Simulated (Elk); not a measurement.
# ReOs: the cost of one run

Computed with Elk 11.2.3 (patched build) (DFT PBEsol, all-electron APW+lo, scalar-relativistic unless said, unless a step's input says otherwise).

3 further runs of the same task are left out: 3 set aside as unsound or not needed.

### 1 Starting point

It takes space group P-6m2 (No. 187, hexagonal). Conventional cell: a = 2.757 Å, b = 2.757 Å, c = 4.382 Å, α = 90.00°, β = 90.00°, γ = 120.00°. Around Re (site symmetry -6m2) lie 6 Os at 2.71 Å and 6 Re at 2.76 Å. Around Os (site symmetry -6m2) lie 6 Re at 2.71 Å and 6 Os at 2.76 Å.

Coordinates:

```xyz
2
Lattice="2.7573 0.0000 0.0000 -1.3787 2.3879 0.0000 0.0000 0.0000 4.3824" Properties=species:S:1:pos:R:3 pbc="T T T"
Re    1.3787    0.7960    2.1912
Os    0.0000    0.0000    0.0000
```

Cartesian axes are those of the input's lattice vectors. The structure goes back to a database entry.

### 2 Reference run, ground state, Elk

File elk.in:

```
tasks
  0

xctype
  22

rgkmax
  7.5

gmaxvr
  14.0

lmaxapw
  9

lmaxo
  7

lmaxi
  2

nrmtscf
  1.5

lradstp
  4

nempty
  5

epspot
  1e-06

epsengy
  0.0001

maxscl
  150

swidth
  0.002

sppath
  './'

avec
  5.21059920178 0.00000000000 0.00000000000
  -2.60529960088 4.51251127768 0.00000000000
  0.00000000000 0.00000000000 8.28158902104

atoms
  2
  'Re.in'
  1
  0.666666666667 0.333333333333 0.500000000000   0.000 0.000 0.000
  'Os.in'
  1
  0.000000000000 0.000000000000 0.000000000000   0.000 0.000 0.000

ngridk
  12 12 6
```

The species files are Elk's own, with muffin-tin radii of Re 2.36, Os 2.36 bohr.

Launch:

```bash
$ OMP_NUM_THREADS=1 elk
```

Q: Estimate wall time and peak memory on 1 thread of Arm Neoverse V2, shared host.

About 52 s, with a peak of 0.08 GiB.
